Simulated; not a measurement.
# F + HLi (LiHF) radical: an exchange reaction of three atoms

Aim: map the energy of F + HLi (the system F + HLi), spin multiplicity 2 over two coordinates, and find its wells, ridges and stiffness.

Program: an electronic-structure code. Level of theory: UKS CAM-B3LYP-D4/aug-cc-pVTZ. These are calculated values, not measurements.

## (1) Reference: F radical by itself

Contents of input.yaml:

```yaml
crystal:
  periodic: [false, false, false]
  atoms:
    - { symbol: F, position_ang: [0.0, 0.0, 0.0] }
magnetization:
  spin_polarized: true
  initial_magnetization: 1
basis:
  gaussian: { orbitals: aug-cc-pVTZ }
hamiltonian:
  xc: { name: CAM-B3LYP }
```

The run is started by

```sh
$ dft run input.yaml --threads 1 --pin off --max-ram 2560MiB --backend cpu --events-out ev --progress --plain --runs-dir out
```

Log:

```text
Warning: RAYON_NUM_THREADS=1 ignored (pool sized by the plan → 1); use --threads N
Engine: dft, aarch64-unknown-linux-gnu
Functional definition: CAM-B3LYP
  parameter alpha = 0.19
  parameter beta = 0.46
  parameter omega = 0.33/bohr
  parameter ac = 0.81
  exchange = (1 - alpha - beta)*b88_x + beta*b88_x_sr(omega) + alpha*exact_x + beta*exact_x_lr(omega)
  correlation = (1 - ac)*vwn5_c + ac*lyp_c
206 factors; their error is unknown
45 factors; integrals over basis functions are off by at most 1.3e-4 eV
mean field evaluation 1: about -2714.0497 eV, gradient 6.7e0 eV
mean field evaluation 2: about -2714.1317 eV, gradient 2.1e0 eV
mean field evaluation 4: about -2714.1431 eV, gradient 5.7e-2 eV
mean field evaluation 8: about -2714.1418 eV, gradient 2.1e-3 eV
mean field -2714.14181550 eV, -99.7428720082 hartree, gradient 2.0e-5 eV, S^2 0.751711; 0 other end points of the search recorded, 0 dependent functions left out
reference -2714.14189410 eV, -99.7428748967 hartree; 5, 4 occupied and 41, 42 virtual orbitals, 206 factors
Total energy: -2714.14189410 eV, -99.7428748967 hartree
```

Run time: 0.33 s. Hardware: 1 thread of Arm Neoverse V1, shared host; peak memory 0.07 GiB.

## (2) Reference: LiH by itself

Contents of input.yaml:

```yaml
crystal:
  periodic: [false, false, false]
  atoms:
    - { symbol: H, position_ang: [0.0, 0.0, 0.0] }
    - { symbol: Li, position_ang: [1.59, 0.0, 0.0] }
basis:
  gaussian: { orbitals: aug-cc-pVTZ }
hamiltonian:
  xc: { name: CAM-B3LYP }
  dispersion: d4
output:
  forces: true
relax:
  f_tol: 0.003
  max_steps: 120
```

The run is started by

```sh
$ dft run input.yaml --threads 1 --pin off --max-ram 2560MiB --backend cpu --events-out ev --progress --plain --runs-dir out
```

Log, cut to the lines that bear on the results:

```text
Warning: RAYON_NUM_THREADS=1 ignored (pool sized by the plan → 1); use --threads N
[...]
[... 1 set-up line as earlier in the session ...]
[...]
218 factors; their error is unknown
205 factors; integrals over basis functions are off by at most 3.6e-5 eV
[...]
mean field -219.42001813 eV, -8.0635369380 hartree, gradient 1.0e-5 eV, S^2 0.000000; 0 other end points of the search recorded, 0 dependent functions left out
[...]
reference -219.42012596 eV, -8.0635409007 hartree; 2, 2 occupied and 67, 67 virtual orbitals, 218 factors
relax step   1: F+E_penalty+E_count = -219.42936181 eV  Δ(F+E_penalty+E_count) = +0.000e0 eV  max|allowed force component| = 3.060e-2 eV/Å  Δτ_max = 0.0000 Å  (26 SCF iters, accepted)
[...]
relax step   2: F+E_penalty+E_count = -219.42943226 eV  Δ(F+E_penalty+E_count) = -7.045e-5 eV  max|allowed force component| = 2.031e-3 eV/Å  Δτ_max = 0.0022 Å  (23 SCF iters, accepted)
218 factors; their error is unknown
205 factors; integrals over basis functions are off by at most 3.6e-5 eV
[...]
mean field -219.42007701 eV, -8.0635391020 hartree, gradient 2.0e-5 eV, S^2 0.000000; 1 other end points of the search recorded, 0 dependent functions left out
[...]
reference -219.42018485 eV, -8.0635430649 hartree; 2, 2 occupied and 67, 67 virtual orbitals, 218 factors
Total energy: -219.42954009 eV, -8.0638868637 hartree
Atom 0 at     0.002154     0.000000     0.000000 Å, force     0.002031    -0.000000    -0.000000 eV/Å
Atom 1 at     1.587846    -0.000000    -0.000000 Å, force    -0.002031     0.000000     0.000000 eV/Å
Dipole moment:     1.197936     0.000000    -0.000000 e Å
```

Wall time 2.3 s (1 thread of Arm Neoverse V1, shared host); peak memory 0.096 GiB.

Relaxation path:

| step | energy from step 1 (eV) | largest force component (eV/Å) |
| --- | --- | --- |
| 1 | 0.0000 | 0.0306 |
| 2 | -0.0001 | 0.0020 |

The bond:

| bond | before (Å) | after (Å) | change (Å) |
| --- | --- | --- | --- |
| H1–Li2 | 1.590 | 1.586 | -0.004 |

## (3) Setting up the map

- distance F1–H2: 14 values from 0.728 to 3.128 Å
- distance H2–Li3: 14 values from 1.272 to 3.672 Å

Nothing else is relaxed (the angle F1–H2–Li3 is fixed at 160 degrees). Energies count from F far from the relaxed HLi (each part in its own basis).

Of the runs on the grid, 3 are shown in the steps below; the others differ only in the two coordinates.

## (4) The run at distance F1–H2 = 2.005 Å, distance H2–Li3 = 3.672 Å

Contents of input.yaml:

```yaml
crystal:
  periodic: [false, false, false]
  atoms:
    - { symbol: F, position_ang: [-2.005, 0.0, 0.0] }
    - { symbol: H, position_ang: [0.0, 0.0, 0.0] }
    - { symbol: Li, position_ang: [3.450551, 1.255898, 0.0] }
magnetization:
  spin_polarized: true
  initial_magnetization: 1
basis:
  gaussian: { orbitals: aug-cc-pVTZ }
hamiltonian:
  xc: { name: CAM-B3LYP }
  dispersion: d4
output:
  forces: true
```

The run is started by

```sh
$ dft run input.yaml --threads 1 --pin off --max-ram 2560MiB --backend cpu --events-out ev --progress --plain --runs-dir out
```

Log, cut to the lines that bear on the results:

```text
Warning: RAYON_NUM_THREADS=1 ignored (pool sized by the plan → 1); use --threads N
[...]
[... 1 set-up line as earlier in the session ...]
[...]
424 factors; their error is unknown
205 factors; integrals over basis functions are off by at most 2.1e-4 eV
[...]
mean field -2932.68283993 eV, -107.7741065236 hartree, gradient 4.2e-5 eV, S^2 0.755216; 6 other end points of the search recorded, 0 dependent functions left out
[...]
reference -2932.68296452 eV, -107.7741111021 hartree; 7, 6 occupied and 108, 109 virtual orbitals, 424 factors
Total energy: -2932.70217455 eV, -107.7748170579 hartree
Atom 0 at    -2.005000     0.000000     0.000000 Å, force     1.774664     0.032339     0.000000 eV/Å
Atom 1 at     0.000000     0.000000     0.000000 Å, force    -1.048873     0.213032    -0.000000 eV/Å
Atom 2 at     3.450551     1.255898     0.000000 Å, force    -0.725791    -0.245371    -0.000000 eV/Å
Dipole moment:     3.929053     1.001886     0.000000 e Å
```

It took 7.2 s on 1 thread of Arm Neoverse V1, shared host; peak memory 0.19 GiB.

Energy on the map's scale: 84 kJ/mol.

## (5) The run at distance F1–H2 = 0.939 Å, distance H2–Li3 = 2.760 Å

Contents of input.yaml:

```yaml
crystal:
  periodic: [false, false, false]
  atoms:
    - { symbol: F, position_ang: [-0.939, 0.0, 0.0] }
    - { symbol: H, position_ang: [0.0, 0.0, 0.0] }
    - { symbol: Li, position_ang: [2.593552, 0.943976, 0.0] }
magnetization:
  spin_polarized: true
  initial_magnetization: 1
basis:
  gaussian: { orbitals: aug-cc-pVTZ }
hamiltonian:
  xc: { name: CAM-B3LYP }
  dispersion: d4
output:
  forces: true
```

The run is started by

```sh
$ dft run input.yaml --threads 1 --pin off --max-ram 2560MiB --backend cpu --events-out ev --progress --plain --runs-dir out
```

Log, cut to the lines that bear on the results:

```text
Warning: RAYON_NUM_THREADS=1 ignored (pool sized by the plan → 1); use --threads N
[...]
[... 1 set-up line as earlier in the session ...]
[...]
424 factors; their error is unknown
205 factors; integrals over basis functions are off by at most 1.6e-4 eV
[...]
mean field -2937.12785194 eV, -107.9374577020 hartree, gradient 5.7e-5 eV, S^2 0.750052; 0 other end points of the search recorded, 0 dependent functions left out
[...]
reference -2937.12796274 eV, -107.9374617739 hartree; 7, 6 occupied and 108, 109 virtual orbitals, 424 factors
Total energy: -2937.15248524 eV, -107.9383629591 hartree
Atom 0 at    -0.939000     0.000000     0.000000 Å, force     0.292691    -0.018483    -0.000000 eV/Å
Atom 1 at     0.000000     0.000000     0.000000 Å, force    -0.313096     0.017748     0.000000 eV/Å
Atom 2 at     2.593552     0.943976     0.000000 Å, force     0.020405     0.000735    -0.000000 eV/Å
Dipole moment:     0.789200     0.222377    -0.000000 e Å
```

It took 3.6 s on 1 thread of Arm Neoverse V1, shared host; peak memory 0.16 GiB.

That is −346 kJ/mol from the zero.

## (6) The run at distance F1–H2 = 1.247 Å, distance H2–Li3 = 3.672 Å

Contents of input.yaml:

```yaml
crystal:
  periodic: [false, false, false]
  atoms:
    - { symbol: F, position_ang: [-1.247, 0.0, 0.0] }
    - { symbol: H, position_ang: [0.0, 0.0, 0.0] }
    - { symbol: Li, position_ang: [3.450551, 1.255898, 0.0] }
magnetization:
  spin_polarized: true
  initial_magnetization: 1
basis:
  gaussian: { orbitals: aug-cc-pVTZ }
hamiltonian:
  xc: { name: CAM-B3LYP }
  dispersion: d4
output:
  forces: true
```

The run is started by

```sh
$ dft run input.yaml --threads 1 --pin off --max-ram 2560MiB --backend cpu --events-out ev --progress --plain --runs-dir out
```

Log, cut to the lines that bear on the results:

```text
Warning: RAYON_NUM_THREADS=1 ignored (pool sized by the plan → 1); use --threads N
[...]
[... 1 set-up line as earlier in the session ...]
[...]
424 factors; their error is unknown
205 factors; integrals over basis functions are off by at most 1.9e-4 eV
[...]
mean field -2935.63297900 eV, -107.8825221346 hartree, gradient 1.6e-5 eV, S^2 0.750063; 0 other end points of the search recorded, 0 dependent functions left out
[...]
reference -2935.63309888 eV, -107.8825265403 hartree; 7, 6 occupied and 108, 109 virtual orbitals, 424 factors
Total energy: -2935.65006474 eV, -107.8831500241 hartree
Atom 0 at    -1.247000     0.000000     0.000000 Å, force     6.200957    -0.017170     0.000000 eV/Å
Atom 1 at     0.000000     0.000000     0.000000 Å, force    -6.009182     0.093175     0.000000 eV/Å
Atom 2 at     3.450551     1.255898     0.000000 Å, force    -0.191775    -0.076005     0.000000 eV/Å
Dipole moment:     1.143736     0.275073     0.000000 e Å
```

It took 3.7 s on 1 thread of Arm Neoverse V1, shared host; peak memory 0.16 GiB.

On the map this point reads −201 kJ/mol.

## (7) All points together

196 points were computed. Energies in kJ/mol, from F far from the relaxed HLi (each part in its own basis):

```csv
"distance H2–Li3 (Å) ↓, distance F1–H2 (Å) →",0.728,0.814,0.939,1.085,1.247,1.421,1.606,1.801,2.005,2.216,2.434,2.660,2.891,3.128
3.672,−159,−296,−342,−294,−201,−102,−19,41,84,114,134,147,157,165
3.435,−159,−297,−343,−296,−206,−111,−33,24,65,95,116,132,143,152
3.204,−159,−297,−345,−299,−212,−123,−49,5,45,74,96,113,126,136
2.978,−158,−297,−345,−302,−220,−135,−67,−16,22,51,74,92,105,116
2.760,−157,−296,−346,−305,−227,−149,−86,−38,−1,27,50,68,82,93
2.549,−153,−293,−344,−308,−235,−164,−105,−61,−25,3,25,43,58,69
2.345,−147,−288,−341,−309,−243,−178,−126,−84,−50,−22,0,18,32,43
2.150,−138,−280,−335,−307,−248,−192,−144,−105,−73,−46,−24,−6,8,19
1.965,−124,−266,−324,−301,−250,−201,−159,−122,−91,−65,−43,−26,−12,−2
1.791,−107,−249,−309,−291,−248,−206,−169,−135,−105,−79,−58,−41,−28,−18
1.629,−85,−227,−287,−273,−238,−204,−172,−140,−111,−86,−65,−48,−35,−25
1.483,−58,−198,−257,−247,−219,−191,−163,−133,−105,−80,−59,−43,−30,−20
1.358,−27,−165,−221,−211,−188,−166,−141,−113,−85,−61,−40,−23,−11,−1
1.272,1,−135,−188,−176,−156,−138,−115,−88,−60,−36,−15,2,15,24
```

The largest force on an atom (eV/Å) at each point:

```csv
"distance H2–Li3 (Å) ↓, distance F1–H2 (Å) →",0.728,0.814,0.939,1.085,1.247,1.421,1.606,1.801,2.005,2.216,2.434,2.660,2.891,3.128
3.672,24.9,9.9,0.7,5.3,6.2,5.4,3.9,2.6,1.8,1.2,0.8,0.6,0.5,0.5
3.435,24.9,9.9,0.7,5.1,6.0,5.1,3.7,2.5,1.7,1.2,0.9,0.8,0.7,0.6
3.204,24.9,9.9,0.6,5.0,5.7,4.8,3.5,2.4,1.7,1.2,1.0,0.9,0.9,0.8
2.978,25.0,10.0,0.4,4.8,5.4,4.5,3.2,2.3,1.6,1.2,1.1,1.1,1.0,1.0
2.760,25.0,10.1,0.3,4.5,5.0,4.2,3.0,2.2,1.6,1.2,1.2,1.2,1.2,1.2
2.549,25.1,10.2,0.2,4.2,4.6,3.8,2.8,2.0,1.6,1.2,1.3,1.3,1.3,1.3
2.345,25.1,10.3,0.2,3.8,4.2,3.4,2.6,1.9,1.5,1.3,1.3,1.3,1.3,1.3
2.150,25.2,10.4,0.4,3.6,3.7,3.0,2.3,1.8,1.5,1.2,1.2,1.2,1.3,1.3
1.965,25.3,10.5,0.8,3.4,3.3,2.6,2.1,1.7,1.4,1.2,1.0,1.0,1.0,1.1
1.791,25.2,10.6,1.1,3.3,3.0,2.3,1.9,1.7,1.4,1.1,0.9,0.7,0.8,0.8
1.629,25.2,10.6,1.7,3.5,3.1,2.4,1.9,1.6,1.4,1.1,0.9,0.7,0.5,0.4
1.483,25.0,10.4,2.5,4.1,3.6,3.0,2.7,2.5,2.3,2.0,1.8,1.6,1.4,1.3
1.358,24.7,10.2,3.5,5.1,4.6,4.1,4.0,3.8,3.6,3.4,3.2,3.0,2.8,2.7
1.272,24.5,9.9,4.5,6.3,5.6,5.3,5.2,5.1,5.0,4.8,4.6,4.4,4.2,4.1
```

## (8) What came out

| quantity | value |
| --- | --- |
| lowest point | distance F1–H2 = 0.939 Å, distance H2–Li3 = 2.760 Å, −346 kJ/mol |
| highest computed point | distance F1–H2 = 3.128 Å, distance H2–Li3 = 3.672 Å, 510 kJ/mol above the lowest |
| largest force on an atom (eV/Å) | 0.2 at distance F1–H2 = 0.939 Å, distance H2–Li3 = 2.549 Å to 25.3 at distance F1–H2 = 0.728 Å, distance H2–Li3 = 1.965 Å; 0.3 at the lowest point |
| time for the whole task | 17 min on 1 thread, shared host |

What this shows: The lowest computed point is at distance F1–H2 = 0.939 Å, distance H2–Li3 = 2.760 Å, −346 kJ/mol from F far from the relaxed HLi (each part in its own basis). The highest computed point, distance F1–H2 = 3.128 Å, distance H2–Li3 = 3.672 Å, lies 510 kJ/mol above the lowest.
